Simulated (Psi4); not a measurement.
# HF/def2-TZVP (sweep point 6) run of SiH3Br (SMILES [SiH3]Br)

What is the vertical singlet–triplet gap of SiH3Br at HF/def2-TZVP (sweep point 6)? 

The calculation is run with Psi4 1.11.

4 further runs of the same task are left out: 4 set aside as unsound or not needed.

## 1. Starting point

The species is SiH3Br (5 atoms), meant as a singlet with charge 0. As SMILES, `[SiH3]Br`. Geometry: relaxed at PBE0-D4/def2-TZVP.

Bond lengths: Si1–Br2 2.219 Å, Si1–H3 1.481 Å, Si1–H4 1.481 Å, Si1–H5 1.481 Å. Angles: Br2–Si1–H3 108.4°, Br2–Si1–H4 108.4°, Br2–Si1–H5 108.4°, H3–Si1–H4 110.5°, H3–Si1–H5 110.5°, H4–Si1–H5 110.5°.

## 2. The energy at HF/def2-TZVP (sweep point 6)

The input, calc.in:

```
memory 1600 mb

molecule {
  0 1
  Si    -0.27858343     0.10601364    -0.08167396
  Br     3.50170030    -1.33250258     1.02659372
  H     -2.01170795    -0.19874250     2.09353309
  H     -1.18211818    -1.38205120    -2.27196103
  H     -0.02930965     2.80730154    -0.76649181
  units au
  symmetry c1
}

set {
  basis def2-TZVP
  puream true
  scf_type pk
  d_convergence 1e-08
  e_convergence 1e-08
}

E, wfn = energy('hf', return_wfn=True)
```

On the command line:

```
$ psi4 -n 1 calc.in calc.out
```

calc.out:

```text
[...]
  Running in c1 symmetry.
[...]
  Nuclear repulsion =  150.830234156894988
[...]
  Multiplicity = 1
[...]
  Nalpha       = 26
  Nbeta        = 26
[...]
    Number of basis functions: 103
[...]
   @RHF iter   1: -2862.92329995960199   -1.85598e+00   1.17236e-02 DIIS/ADIIS
[...]
   @RHF iter  10: -2863.14887161995921   -3.63798e-11   8.16347e-09 DIIS
[...]
    Orbital Energies [Eh]
    ---------------------
    Doubly Occupied:
       1A   -490.015195     2A    -68.820462     3A    -65.158244
       4A    -58.513025     5A    -58.512283     6A    -58.512283
       7A     -9.831980     8A     -7.442495     9A     -7.438351
      10A     -7.438351    11A     -6.167255    12A     -4.274067
      13A     -4.273022    14A     -4.273022    15A     -3.184268
      16A     -3.182120    17A     -3.182120    18A     -3.177094
      19A     -3.177094    20A     -1.016725    21A     -0.726570
      22A     -0.519951    23A     -0.519949    24A     -0.492677
      25A     -0.419645    26A     -0.419645
[...]
  @RHF Final Energy: -2863.14887161995921
   => Energetics <=
    Nuclear Repulsion Energy =            150.8302341568949885
    One-Electron Energy =               -4286.5824278015907112
    Two-Electron Energy =                1272.6033220247365989
    Total Energy =                      -2863.1488716199592091
[...]
 Multipole Moments:
 ------------------------------------------------------------------------------------
     Multipole            Electronic (a.u.)      Nuclear  (a.u.)        Total (a.u.)
 ------------------------------------------------------------------------------------
 L = 1.  Multiply by 2.5417464519 to convert [e a0] to [Debye]
 Dipole X            :          9.5364057          -10.0739417           -0.5375360
 Dipole Y            :         -3.6288945            3.8334458            0.2045513
 Dipole Z            :          2.7957816           -2.9533757           -0.1575941
 Magnitude           :                                                    0.5963406
[...]
```

Run time: 7.5 s. Hardware: 1 thread of Intel Xeon at 2.70GHz, shared host; peak memory 0.45 GiB.

## 3. The triplet

The input, calc.dat:

```
memory 1600 mb

molecule system {
  0 3
  Si    -0.27858343     0.10601364    -0.08167396
  Br     3.50170030    -1.33250258     1.02659372
  H     -2.01170795    -0.19874250     2.09353309
  H     -1.18211818    -1.38205120    -2.27196103
  H     -0.02930965     2.80730154    -0.76649181
  units bohr
  symmetry c1
}

set globals {
  reference uhf
  puream true
  scf_type pk
  d_convergence 1e-08
  e_convergence 1e-08
  maxiter 100
}

energy("scf/def2-TZVP")
```

On the command line:

```
$ psi4 calc.dat calc.out -n 1
```

calc.out:

```text
[...]
  Running in c1 symmetry.
[...]
  Nuclear repulsion =  150.830234156894988
[...]
  Multiplicity = 3
[...]
  Nalpha       = 27
  Nbeta        = 25
[...]
    Number of basis functions: 103
[...]
   @UHF iter   1: -2862.64353325750244   -1.57621e+00   1.15770e-02 ADIIS/DIIS
[...]
   @UHF iter  65: -2862.90061747833988   -2.46928e-10   4.81517e-09 DIIS
[...]
   @S^2 Observed:                2.016731764E+00
[...]
    Orbital Energies [Eh]
    ---------------------
    Alpha Occupied:
       1A   -490.118055     2A    -68.750920     3A    -65.260065
       4A    -58.619178     5A    -58.613413     6A    -58.611802
       7A     -9.938762     8A     -7.560000     9A     -7.540756
      10A     -7.536881    11A     -6.108499    12A     -4.220406
      13A     -4.210402    14A     -4.210225    15A     -3.294129
      16A     -3.289886    17A     -3.286783    18A     -3.274746
      19A     -3.273940    20A     -1.145404    21A     -0.738369
      22A     -0.598136    23A     -0.562035    24A     -0.538479
      25A     -0.473683    26A     -0.457516    27A     -0.146051
    Alpha Virtual:
[...]
  @UHF Final Energy: -2862.90061747833988
   => Energetics <=
    Nuclear Repulsion Energy =            150.8302341568949885
    One-Electron Energy =               -4283.8602315319330955
    Two-Electron Energy =                1270.1293798966980830
    Total Energy =                      -2862.9006174783398819
  UHF NO Occupations:
  HONO-2 :   25  A 1.9958164
  HONO-1 :   26  A 1.0000000
[...]
 Multipole Moments:
 ------------------------------------------------------------------------------------
     Multipole            Electronic (a.u.)      Nuclear  (a.u.)        Total (a.u.)
 ------------------------------------------------------------------------------------
 L = 1.  Multiply by 2.5417464519 to convert [e a0] to [Debye]
 Dipole X            :         11.1359412          -10.0739417            1.0619995
 Dipole Y            :         -4.2450872            3.8334458           -0.4116414
 Dipole Z            :          3.2851659           -2.9533757            0.3317903
 Magnitude           :                                                    1.1863289
[...]
```

Run time: 13 s. Hardware: 1 thread of Intel Xeon at 2.70GHz, shared host; peak memory 0.45 GiB.

## 4. Outcome

Level: HF/def2-TZVP (sweep point 6).

```
                                        quantity           value
                           singlet: total energy  -2863.14887 Eh
                          singlet: dipole moment          1.52 D
                            singlet: HOMO energy       -11.42 eV
                            singlet: LUMO energy         2.84 eV
                          singlet: HOMO–LUMO gap        14.26 eV
                           triplet: total energy  -2862.90062 Eh
                          triplet: dipole moment          3.02 D
     triplet: HOMO energy (highest over α and β)        -3.97 eV
      triplet: LUMO energy (lowest over α and β)        -2.77 eV
                                   triplet: ⟨S²⟩           2.017
vertical energy of the triplet above the singlet        6.755 eV
```

In words: At this shape the triplet lies 6.76 eV (652 kJ/mol) above the singlet.
